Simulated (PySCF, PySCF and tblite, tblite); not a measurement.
# C₃H₁₀GeSi: a path driven as ring inversion, and NMR exchange

How fast is ring inversion in C₃H₁₀GeSi (`C[Si@@H]1C[CH2][GeH2]1`), and when do the exchanging lines merge?

Programs: PySCF 2.14.0 with density-fitted response routines of our own, and tblite 0.8.0. All values are computed, except where a source is named. Atoms count from 0 throughout.

## (1) The starting structure

15 atoms, charge 0, multiplicity 1; geometry from: force field or distance geometry start.

Bonds of the start (Å): C0–H5 1.10, C0–H6 1.11, C0–H7 1.11, C0–Si1 1.88, C2–C3 1.54, C2–H10 1.10, C2–H9 1.11, C3–Ge4 1.96, C3–H11 1.12, C3–H12 1.10, Ge4–H13 1.56, Ge4–H14 1.54, Si1–C2 1.86, Si1–Ge4 2.27, Si1–H8 1.46.

## (2) GFN2-xTB relaxation, start minimum

What the job is given:

```
{"job": {"xc": "GFN2-xTB", "basis": "xTB", "kind": "relax"}, "charge": 0, "multiplicity": 1}
C      2.082700    -0.227800     0.668100
Si     0.766500     0.078200    -0.643300
C     -0.517700     1.284500    -0.060800
C     -1.729900     0.343200     0.086100
Ge    -0.956400    -1.383900    -0.429500
H      2.652000    -1.132000     0.403500
H      2.753400     0.654100     0.715600
H      1.591900    -0.367400     1.658400
H      1.248200     0.281700    -2.008600
H     -0.720800     2.054700    -0.839200
H     -0.245600     1.749900     0.902300
H     -2.078800     0.292100     1.150800
H     -2.564800     0.617300    -0.577100
H     -1.488000    -1.884500    -1.804100
H     -0.797100    -2.352200     0.755800
```

Started as:

```bash
OMP_NUM_THREADS=1 python ens_run.py task.json out
```

This one command runs the whole study; its stages follow in the order run.

The log of the run:

```text
step      E/eV     max force
  0    -411.19524    1.720
  1    -411.32939    0.721
  2    -411.39948    0.625
  3    -411.46258    0.593
  4    -411.53073    0.658
  5    -411.57941    0.544
  6    -411.61180    0.383
  7    -411.64091    0.466
  8    -411.66568    0.401
  9    -411.68231    0.336
 10    -411.69088    0.214
 11    -411.69528    0.205
 12    -411.69919    0.190
 13    -411.70349    0.164
 14    -411.70705    0.117
 15    -411.70953    0.103
 16    -411.71159    0.148
 17    -411.71366    0.147
 18    -411.71571    0.111
 19    -411.71758    0.098
 20    -411.71909    0.108
 21    -411.72027    0.113
 22    -411.72117    0.079
 23    -411.72187    0.068
 24    -411.72247    0.073
 25    -411.72304    0.103
 26    -411.72358    0.096
 27    -411.72407    0.060
 28    -411.72453    0.046
 29    -411.72495    0.047
 30    -411.72530    0.051
 31    -411.72559    0.038
 32    -411.72586    0.045
 33    -411.72621    0.049
 34    -411.72665    0.060
 35    -411.72710    0.054
 36    -411.72749    0.049
 37    -411.72784    0.048
 38    -411.72825    0.063
 39    -411.72872    0.069
 40    -411.72911    0.056
 41    -411.72933    0.034
 42    -411.72950    0.035
 43    -411.72969    0.042
 44    -411.72995    0.050
 45    -411.73021    0.047
 46    -411.73045    0.036
 47    -411.73067    0.043
 48    -411.73094    0.054
 49    -411.73123    0.051
 50    -411.73144    0.036
 51    -411.73155    0.020
 52    -411.73159    0.015
 53    -411.73161    0.012
 54    -411.73163    0.009
 55    -411.73164    0.011
 56    -411.73166    0.014
 57    -411.73169    0.014
 58    -411.73171    0.014
 59    -411.73173    0.013
 60    -411.73176    0.016
 61    -411.73179    0.015
 62    -411.73181    0.012
 63    -411.73183    0.011
 64    -411.73186    0.019
 65    -411.73190    0.025
 66    -411.73194    0.021
 67    -411.73198    0.013
 68    -411.73199    0.010
 69    -411.73200    0.008
 70    -411.73201    0.011
 71    -411.73202    0.014
 72    -411.73203    0.012
 73    -411.73204    0.009
 74    -411.73205    0.009
 75    -411.73206    0.008
 76    -411.73207    0.010
 77    -411.73207    0.007
 78    -411.73207    0.004
 79    -411.73208    0.003
 80    -411.73208    0.004
 81    -411.73208    0.005
 82    -411.73208    0.005
 83    -411.73208    0.002
 84    -411.70096    0.856
 85    -411.72806    0.309
 86    -411.73405    0.163
 87    -411.73580    0.108
 88    -411.73664    0.076
 89    -411.73718    0.056
 90    -411.73758    0.053
 91    -411.73784    0.040
 92    -411.73799    0.027
 93    -411.73807    0.021
 94    -411.73811    0.018
 95    -411.73815    0.020
 96    -411.73819    0.018
 97    -411.73825    0.018
 98    -411.73830    0.019
 99    -411.73836    0.027
100    -411.73843    0.034
101    -411.73853    0.031
102    -411.73861    0.026
103    -411.73867    0.021
104    -411.73873    0.021
105    -411.73880    0.029
106    -411.73890    0.035
107    -411.73902    0.032
108    -411.73915    0.032
109    -411.73932    0.038
110    -411.73959    0.060
111    -411.74007    0.080
112    -411.74084    0.098
113    -411.74179    0.087
114    -411.74281    0.074
115    -411.74370    0.071
116    -411.74436    0.100
117    -411.74514    0.097
118    -411.74588    0.072
119    -411.74669    0.084
120    -411.74726    0.105
121    -411.74836    0.105
122    -411.74914    0.071
123    -411.74941    0.064
124    -411.74982    0.054
125    -411.75000    0.043
126    -411.75034    0.033
127    -411.75054    0.040
128    -411.75090    0.052
129    -411.75115    0.042
130    -411.75137    0.034
131    -411.75152    0.031
132    -411.75166    0.032
133    -411.75175    0.026
134    -411.75181    0.017
135    -411.75185    0.013
136    -411.75188    0.016
137    -411.75191    0.018
138    -411.75194    0.014
139    -411.75197    0.010
140    -411.75198    0.006
141    -411.75199    0.005
142    -411.75199    0.006
143    -411.75200    0.009
144    -411.75200    0.010
145    -411.75201    0.007
146    -411.75201    0.005
147    -411.75202    0.004
148    -411.75202    0.006
149    -411.75202    0.005
150    -411.75203    0.004
151    -411.75203    0.004
152    -411.75203    0.005
153    -411.75203    0.005
154    -411.75204    0.004
155    -411.75204    0.003
156    -411.75204    0.004
157    -411.75204    0.005
158    -411.75205    0.005
159    -411.75205    0.004
160    -411.75205    0.004
161    -411.75206    0.005
162    -411.75206    0.007
163    -411.75207    0.007
164    -411.75207    0.005
165    -411.75207    0.005
166    -411.75207    0.005
167    -411.75207    0.006
168    -411.75208    0.005
169    -411.75208    0.003
```

Gain 0.557 eV; displacement 0.45 Å root mean square.

## (3) Relaxed scan, ring torsion 3 driven

What the job is given:

```
{"job": {"xc": "GFN2-xTB", "basis": "xTB", "coordinate": [["t", [3, 4, 1, 2], 1.0]], "kind": "drive"}, "charge": 0, "multiplicity": 1}
C      2.345789    -0.158749     0.561325
Si     0.815216     0.052223    -0.540805
C     -0.565907     1.201556     0.134167
C     -1.838430     0.380246    -0.173799
Ge    -1.020414    -1.436048    -0.385404
H      3.008323    -0.913100     0.150172
H      2.904978     0.768696     0.631669
H      2.075098    -0.464151     1.567425
H      1.214194     0.381437    -1.919021
H     -0.610031     2.207201    -0.282529
H     -0.455469     1.316963     1.213853
H     -2.615746     0.525292     0.575039
H     -2.262463     0.706108    -1.125726
H     -1.699054    -2.246291    -1.478111
H     -1.277202    -2.293549     0.842017
```

The log of the run:

```text
point  coordinate     E/eV
  0      6.800     -411.74257
  1      0.200     -411.73085
  2     -6.600     -411.73276
  3    -12.900     -411.73177
```

The highest point is number 1, 0.3 kcal/mol above the first.

## (4) Nudged elastic band, leg 1

The job, as its differences from that of step 3:

```diff
@@ -1,2 +1,2 @@
-{"job": {"xc": "GFN2-xTB", "basis": "xTB", "coordinate": [["t", [3, 4, 1, 2], 1.0]], "kind": "drive"}, "charge": 0, "multiplicity": 1}
+{"job": {"xc": "GFN2-xTB", "basis": "xTB", "kind": "neb"}, "charge": 0, "multiplicity": 1}
 C      2.345789    -0.158749     0.561325
```

The log of the run:

```text
image   E - E0 / eV
  0       0.0000
  1       0.0093
  2       0.0209
  3       0.0239
  4       0.0203
  5       0.0219
  6       0.0169
```

The highest point is number 3, 0.6 kcal/mol above the first.

## (5) Saddle search, leg 1

What the job is given:

```
{"job": {"xc": "GFN2-xTB", "basis": "xTB", "kind": "saddle"}, "charge": 0, "multiplicity": 1}
C      2.274213    -0.179218     0.690535
Si     0.849750     0.042948    -0.547284
C     -0.560097     1.255295    -0.047509
C     -1.804684     0.334155     0.053892
Ge    -1.005532    -1.426259    -0.482574
H      2.947658    -0.959724     0.348411
H      2.851631     0.736245     0.780461
H      1.925266    -0.453588     1.681465
H      1.412164     0.326789    -1.881219
H     -0.705767     2.012495    -0.816908
H     -0.389657     1.798807     0.882667
H     -2.194237     0.322912     1.071624
H     -2.621346     0.693945    -0.572720
H     -1.695348    -1.993268    -1.708861
H     -1.284016    -2.511535     0.548020
```

The log of the run:

```text
step      E/eV     max force
  0    -411.72822   0.0561
  1    -411.73188   0.0602
  2    -411.73209   0.0153
  3    -411.73207   0.0058
  4    -411.73207   0.0067
  5    -411.73207   0.0017
lowest wavenumbers (cm-1): -62.2 109.1 119.7 156.4 276.6 324.7
```

Point group C1; 1 imaginary mode, 62i cm⁻¹, carried by C3, H11, H12, C2. Steps downhill from it reached both ends.

## (6) Shieldings, start: BP86/pcSseg-1

What the job is given:

```
{"job": {"kind": "nmr", "xc": "BP86", "basis": "pcSseg-1", "pop": false}, "charge": 0, "multiplicity": 1}
C      2.345789    -0.158749     0.561325
Si     0.815216     0.052223    -0.540805
C     -0.565907     1.201556     0.134167
C     -1.838430     0.380246    -0.173799
Ge    -1.020414    -1.436048    -0.385404
H      3.008323    -0.913100     0.150172
H      2.904978     0.768696     0.631669
H      2.075098    -0.464151     1.567425
H      1.214194     0.381437    -1.919021
H     -0.610031     2.207201    -0.282529
H     -0.455469     1.316963     1.213853
H     -2.615746     0.525292     0.575039
H     -2.262463     0.706108    -1.125726
H     -1.699054    -2.246291    -1.478111
H     -1.277202    -2.293549     0.842017
```

The log of the run:

```text
coarse grid: 54088 points
cycle   1  E = -2486.7122705311  dE = -4.323e-01  |g| = 1.231e+00  |ddm| = 3.607e+00
cycle   2  E = -2486.3838144870  dE =  3.285e-01  |g| = 1.691e+00  |ddm| = 1.982e+00
cycle   3  E = -2486.8588195525  dE = -4.750e-01  |g| = 2.845e-01  |ddm| = 1.643e+00
cycle   4  E = -2486.8819726846  dE = -2.315e-02  |g| = 9.486e-02  |ddm| = 4.205e-01
cycle   5  E = -2486.8837726552  dE = -1.800e-03  |g| = 3.163e-02  |ddm| = 1.250e-01
cycle   6  E = -2486.8840760828  dE = -3.034e-04  |g| = 5.285e-03  |ddm| = 5.020e-02
cycle   7  E = -2486.8840833505  dE = -7.268e-06  |g| = 1.840e-03  |ddm| = 9.048e-03
final grid: 112312 points
cycle   8  E = -2486.8840444909  dE =  1.041e-06  |g| = 2.770e-03  |ddm| = 6.494e-03
cycle   9  E = -2486.8840416965  dE =  2.794e-06  |g| = 4.393e-03  |ddm| = 8.780e-03
cycle  10  E = -2486.8840465707  dE = -4.874e-06  |g| = 3.746e-04  |ddm| = 5.106e-03
cycle  11  E = -2486.8840466123  dE = -4.162e-08  |g| = 9.629e-05  |ddm| = 5.274e-04
cycle  12  E = -2486.8840466148  dE = -2.491e-09  |g| = 1.046e-05  |ddm| = 1.158e-04
cycle  13  E = -2486.8840466149  dE = -2.683e-11  |g| = 2.770e-06  |ddm| = 1.266e-05
converged SCF energy = -2486.8840466149

GIAO shielding tensors (ppm)
atom      isotropic    diamagn.    paramagn.     s11        s22        s33       span
  0 C      182.642     251.529     -68.886    174.202    183.554    190.171     15.970
  1 Si     329.342     880.819    -551.477    253.855    348.685    385.486    131.631
  2 C      161.447     253.146     -91.699    134.137    167.929    182.275     48.139
  3 C      166.859     250.014     -83.154    142.253    171.098    187.227     44.974
  4 Ge    1470.267    2758.454   -1288.187   1349.968   1409.910   1650.923    300.955
  5 H       31.439      28.608       2.831     27.126     28.409     38.781     11.655
  6 H       31.216      29.071       2.146     26.802     28.316     38.531     11.728
  7 H       31.017      31.063      -0.046     26.637     30.054     36.361      9.725
  8 H       26.265      29.036      -2.772     23.551     25.107     30.135      6.584
  9 H       29.929      30.734      -0.805     24.933     27.705     37.149     12.216
 10 H       29.889      32.502      -2.613     26.362     28.851     34.455      8.093
 11 H       29.908      30.343      -0.435     24.823     27.263     37.639     12.817
 12 H       29.808      30.649      -0.840     25.624     28.338     35.463      9.839
 13 H       27.002      29.586      -2.583     20.721     21.813     38.474     17.753
 14 H       27.098      30.266      -3.168     21.709     22.325     37.259     15.550
```

Run time: 20 s. Hardware: 1 thread of AMD EPYC 9R45, shared host; peak memory 0.66 GiB.

In short: HOMO -6.29 eV, LUMO -0.69 eV; dipole 1.30 D.

[end of part 1 of 2]
